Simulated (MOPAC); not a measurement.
**C2H4AlBrO (SMILES [Br][Al]1[CH2]O[CH2]1) at PM6**

What is the adiabatic ionisation energy of C2H4AlBrO at PM6? 

The results are computed with MOPAC 23.2.5.

12 further runs of the same task are left out: 1 that didn't finish, 11 set aside as unsound or not needed.

**1. The structure to begin with**

The species is C2H4AlBrO (9 atoms), meant as a singlet with charge 0. SMILES: `[Br][Al]1[CH2]O[CH2]1`. All atoms were displaced at random from a relaxed shape. The run starts from this shape.

Bond lengths: Br1–Al2 2.262 Å, Al2–C3 1.948 Å, C3–O4 1.458 Å, Al2–C5 1.956 Å, O4–C5 1.439 Å, C3–H6 1.088 Å, C3–H7 1.102 Å, C5–H8 1.110 Å, C5–H9 1.089 Å. Some angles: Br1–Al2–C3 142.0°, Br1–Al2–C5 142.8°, C3–Al2–C5 75.1°, Al2–C3–O4 87.0°, C3–O4–C5 110.5°, Al2–C5–O4 87.3°, Al2–C3–H6 118.4°, Al2–C3–H7 120.0°, O4–C3–H6 108.9°, O4–C3–H7 109.5°.

**2. A structure relaxation at PM6**

File mol.mop:

```
PM6 DISP BONDS EF MULLIK GNORM=0.01 CYCLES=300 AUX(PRECISION=6) T=10M THREADS=1
C2H4AlBrO, PM6
[Br][Al]1[CH2]O[CH2]1
Br    -2.540968 +1    -0.678316 +1    -2.139861 +1
Al    -0.835214 +1    -0.251510 +1    -0.717055 +1
C      0.911242 +1     0.606239 +1    -0.629864 +1
O      0.939725 +1     0.233687 +1     0.779648 +1
C     -0.279789 +1    -0.433809 +1     1.149197 +1
H      1.746982 +1     0.129908 +1    -1.137449 +1
H      0.992915 +1     1.701619 +1    -0.723515 +1
H     -0.056977 +1    -1.459939 +1     1.509940 +1
H     -0.824119 +1     0.104634 +1     1.923090 +1
```

The run is started by

```console
$ mopac mol.mop
```

mol.out:

```text
MOPAC v23.2.5
PM6 CALCULATION RESULTS
[...]
 *  GNORM      - EXIT WHEN GRADIENT NORM DROPS BELOW 0.010
[...]
           Empirical Formula: C2 H4 O Br Al  =     9 atoms
      MOLECULAR POINT GROUP   :   C2v
[...]
 CYCLE:     1 TIME:   0.004 TIME LEFT: 10.00M  GRAD.:    56.361 HEAT: -47.22780
[...]
 CYCLE:    34 TIME:   0.000 TIME LEFT: 10.00M  GRAD.:     0.044 HEAT: -48.85472
[...]
     SCF FIELD WAS ACHIEVED
[...]
                              SUM =        -48.85472 KCAL/MOL = FINAL HEAT OF FORMATION
          TOTAL ENERGY            =       -870.70738 EV
          ELECTRONIC ENERGY       =      -2557.13053 EV
          CORE-CORE REPULSION     =       1686.42315 EV
          COSMO AREA              =        133.36 SQUARE ANGSTROMS
          COSMO VOLUME            =        124.80 CUBIC ANGSTROMS
          GRADIENT NORM           =          0.04442          =       0.01481 PER ATOM
          IONIZATION POTENTIAL    =          9.222761 EV
          HOMO LUMO ENERGIES (EV) =         -9.223  0.654
          NO. OF FILLED LEVELS    =         14
          MOLECULAR WEIGHT        =        150.9385         POINT GROUP:  C2v
[...]
                             CARTESIAN COORDINATES
   1   Br       -2.517004206    -0.677069631    -2.120290885
   2   Al       -0.857961846    -0.235942760    -0.727054214
   3    C        0.905862343     0.598307593    -0.634305652
   4    O        0.952699376     0.243865125     0.792635571
   5    C       -0.297191488    -0.453892535     1.131327891
   6    H        1.726035506     0.099098673    -1.151103473
   7    H        0.955004635     1.683170857    -0.732409716
   8    H       -0.060019471    -1.462936001     1.469910064
   9    H       -0.830938658     0.121404421     1.888429611
           Empirical Formula: C2 H4 O Br Al  =     9 atoms
      MOLECULAR POINT GROUP   :   C2v
[...]
              NET ATOMIC CHARGES AND DIPOLE CONTRIBUTIONS
  ATOM NO.   TYPE          CHARGE      No. of ELECS.   s-Pop       p-Pop       d-Pop
    1         Br          -0.238286        7.2383     1.98297     5.25164     0.00368
    2         Al           0.706084        2.2939     0.97107     1.26488     0.05797
    3          C          -0.302170        4.3022     1.15233     3.14984
    4          O          -0.412881        6.4129     1.87153     4.54135
    5          C          -0.302165        4.3022     1.15231     3.14985
    6          H           0.137352        0.8626     0.86265
    7          H           0.137352        0.8626     0.86265
    8          H           0.137359        0.8626     0.86264
    9          H           0.137356        0.8626     0.86264
 DIPOLE           X         Y         Z       TOTAL
 POINT-CHG.    -1.621    -0.428    -1.359     2.158
 HYBRID         0.055     0.015     0.046     0.073
 SUM           -1.566    -0.413    -1.313     2.085
[...]
 * JOB ENDED NORMALLY *
[...]
```

It took 0.14 s on 1 thread of Intel Xeon Platinum 8375C at 2.90GHz (Ice Lake), shared host.

Steps, from the record of the run:

| step | energy from the first frame kept (eV) | largest force (eV/Å) |
| --- | --- | --- |
| 0 | 0.0000 | 1.2759 |
| 2 | -0.0245 | 1.5941 |
| 4 | -0.0608 | 0.5032 |
| 6 | -0.0686 | 0.1010 |
| 8 | -0.0698 | 0.0869 |
| 10 | -0.0703 | 0.0271 |
| 12 | -0.0704 | 0.0123 |
| 14 | -0.0705 | 0.0101 |
| 16 | -0.0705 | 0.0107 |
| 18 | -0.0705 | 0.0091 |
| 20 | -0.0705 | 0.0022 |
| 22 | -0.0705 | 0.0014 |
| 24 | -0.0705 | 0.0007 |
| 26 | -0.0705 | 0.0007 |
| 28 | -0.0705 | 0.0009 |
| 30 | -0.0705 | 0.0004 |
| 32 | -0.0705 | 0.0016 |
| 33 | -0.0705 | 0.0012 |

After the run. Bond lengths: Br1–Al2 2.211 Å, Al2–C3 1.953 Å, C3–O4 1.471 Å, Al2–C5 1.953 Å, O4–C5 1.471 Å, C3–H6 1.090 Å, C3–H7 1.090 Å, C5–H8 1.090 Å, C5–H9 1.090 Å. Some angles: Br1–Al2–C3 142.4°, Br1–Al2–C5 142.4°, C3–Al2–C5 75.1°, Al2–C3–O4 88.4°, C3–O4–C5 108.1°, Al2–C5–O4 88.4°, Al2–C3–H6 117.5°, Al2–C3–H7 117.5°, O4–C3–H6 109.0°, O4–C3–H7 109.0°.

**3. The doublet cation: a structure relaxation at PM6**

File input.mop:

```
PM6 CHARGE=1 UHF DOUBLET CYCLES=300 GNORM=0.05 DISP AUX(PRECISION=6) THREADS=1
PM6 optimise

Br -2.517004 1 -0.677070 1 -2.120291 1
Al -0.857962 1 -0.235943 1 -0.727054 1
C 0.905862 1 0.598308 1 -0.634306 1
O 0.952699 1 0.243865 1 0.792636 1
C -0.297191 1 -0.453893 1 1.131328 1
H 1.726036 1 0.099099 1 -1.151103 1
H 0.955005 1 1.683171 1 -0.732410 1
H -0.060019 1 -1.462936 1 1.469910 1
H -0.830939 1 0.121404 1 1.888430 1
```

The run is started by

```console
$ mopac input.mop
```

input.out:

```text
MOPAC v23.2.5
PM6 CALCULATION RESULTS
[...]
 *  GNORM      - EXIT WHEN GRADIENT NORM DROPS BELOW 0.050
[...]
           Empirical Formula: C2 H4 O Br Al  =     9 atoms
      MOLECULAR POINT GROUP   :   C2v
[...]
 CYCLE:     1 TIME:   0.016 TIME LEFT:  2.00D  GRAD.:   161.100 HEAT:  175.1035
[...]
 CYCLE:    68 TIME:   0.004 TIME LEFT:  2.00D  GRAD.:     0.040 HEAT:  132.4242
[...]
     SCF FIELD WAS ACHIEVED
[...]
                              SUM =        132.42425 KCAL/MOL = FINAL HEAT OF FORMATION
          TOTAL ENERGY            =       -862.84638 EV
          ELECTRONIC ENERGY       =      -2554.36774 EV
          CORE-CORE REPULSION     =       1691.52136 EV
          COSMO AREA              =        138.96 SQUARE ANGSTROMS
          COSMO VOLUME            =        131.37 CUBIC ANGSTROMS
          GRADIENT NORM           =          0.04037          =       0.01346 PER ATOM
          IONIZATION POTENTIAL    =         13.310675 EV
          ALPHA SOMO LUMO (EV)    =        -13.311 -4.551
          BETA  SOMO LUMO (EV)    =        -15.677 -4.559
          NO. OF ALPHA ELECTRONS  =         14
          NO. OF BETA  ELECTRONS  =         13
          MOLECULAR WEIGHT        =        150.9385         POINT GROUP:  C1
[...]
                             CARTESIAN COORDINATES
   1   Br       -2.607974733    -0.612134271    -1.974825094
   2   Al       -0.671513493    -0.076487213    -1.301366841
   3    C        1.007756512     0.394373873    -0.563051996
   4    O        0.065882788     0.467369199     0.600014842
   5    C        0.095966622    -0.584078076     1.470305151
   6    H        1.800863999    -0.359345334    -0.511283160
   7    H        1.405089098     1.408258711    -0.724238468
   8    H        0.876023449    -1.308843751     1.480766432
   9    H       -0.622278914    -0.439610690     2.257158845
           Empirical Formula: C2 H4 O Br Al  =     9 atoms
      MOLECULAR POINT GROUP   :   C1
[...]
              NET ATOMIC CHARGES AND DIPOLE CONTRIBUTIONS
  ATOM NO.   TYPE          CHARGE      No. of ELECS.   s-Pop       p-Pop       d-Pop
    1         Br          -0.000180        7.0002     1.97479     5.02076     0.00462
    2         Al           0.999160        2.0008     0.91785     1.02140     0.06160
    3          C          -0.312531        4.3125     1.16872     3.14381
    4          O          -0.240385        6.2404     1.83839     4.40200
    5          C          -0.223379        4.2234     1.16982     3.05356
    6          H           0.196908        0.8031     0.80309
    7          H           0.211193        0.7888     0.78881
    8          H           0.170872        0.8291     0.82913
    9          H           0.198343        0.8017     0.80166
 DIPOLE           X         Y         Z       TOTAL
 POINT-CHG.     4.984     0.203    -0.115     4.989
 HYBRID        -0.365     0.200     0.229     0.475
 SUM            4.619     0.403     0.114     4.638
[...]
                    (S**2)  =    0.752555
[...]
 * JOB ENDED NORMALLY *
[...]
```

It took 0.4 s on 1 thread of Intel Xeon Platinum 8375C at 2.90GHz (Ice Lake), shared host.

The path in brief:

| step | energy from the first frame kept (eV) | largest force (eV/Å) |
| --- | --- | --- |
| 0 | 0.0000 | 5.5044 |
| 3 | -0.7562 | 4.7304 |
| 6 | -1.1897 | 0.4414 |
| 9 | -1.2672 | 0.5442 |
| 12 | -1.4326 | 1.0328 |
| 15 | -1.5977 | 0.9965 |
| 18 | -1.6638 | 0.2839 |
| 21 | -1.6924 | 0.2209 |
| 24 | -1.7260 | 0.2055 |
| 27 | -1.7423 | 0.1469 |
| 30 | -1.7561 | 0.2020 |
| 33 | -1.7805 | 0.3803 |
| 36 | -1.7983 | 0.1702 |
| 39 | -1.8226 | 0.4278 |
| 42 | -1.8371 | 0.2166 |
| 45 | -1.8461 | 0.1699 |
| 48 | -1.8477 | 0.0630 |
| 51 | -1.8483 | 0.0316 |
| 54 | -1.8493 | 0.0452 |
| 57 | -1.8504 | 0.0345 |
| 60 | -1.8507 | 0.0171 |
| 63 | -1.8507 | 0.0084 |
| 66 | -1.8507 | 0.0024 |
| 67 | -1.8507 | 0.0011 |

After the run. Bond lengths: Br1–Al2 2.119 Å, Al2–C3 1.894 Å, C3–O4 1.498 Å, O4–C5 1.365 Å, C3–H6 1.095 Å, C3–H7 1.101 Å, C5–H8 1.065 Å, C5–H9 1.075 Å. Some angles: Br1–Al2–C3 175.6°, Al2–C3–O4 76.0°, C3–O4–C5 116.3°, Al2–C3–H6 119.3°, Al2–C3–H7 119.5°, O4–C3–H6 116.9°, O4–C3–H7 107.2°, O4–C5–H8 123.1°, O4–C5–H9 110.4°, H6–C3–H7 112.3°.

**4. Outcome**

Level: PM6.

| quantity | value |
| --- | --- |
| run 1, PM6: total energy at the end | -31.99791 Eh |
| run 1, PM6: dipole moment | 2.08 D |
| run 1, PM6: HOMO energy | -9.22 eV |
| run 1, PM6: LUMO energy | 0.65 eV |
| run 1, PM6: HOMO–LUMO gap | 9.88 eV |
| run 1, PM6: heat of formation | -48.9 kcal/mol |
| doublet cation: total energy at the end | -31.70902 Eh |
| doublet cation: HOMO energy (over α and β) | -13.31 eV |
| doublet cation: LUMO energy (over α and β) | -4.56 eV |
| doublet cation: heat of formation | 132.4 kcal/mol |
| doublet cation: ⟨S²⟩ | 0.753 |
| adiabatic ionisation energy (to the doublet cation, no zero-point term) | 7.861 eV |

The adiabatic ionisation energy (to the doublet cation, no zero-point term) is 7.86 eV (758 kJ/mol). The second species lost a bond as it relaxed, so this leads to another structure. The optimisation (run 1, PM6) took 33 steps and changed the energy by -0.071 eV. Mulliken charges (run 1, PM6) run from -0.58 on C3 to +1.41 on Al2. The optimisation (doublet cation) took 67 steps and changed the energy by -1.851 eV.
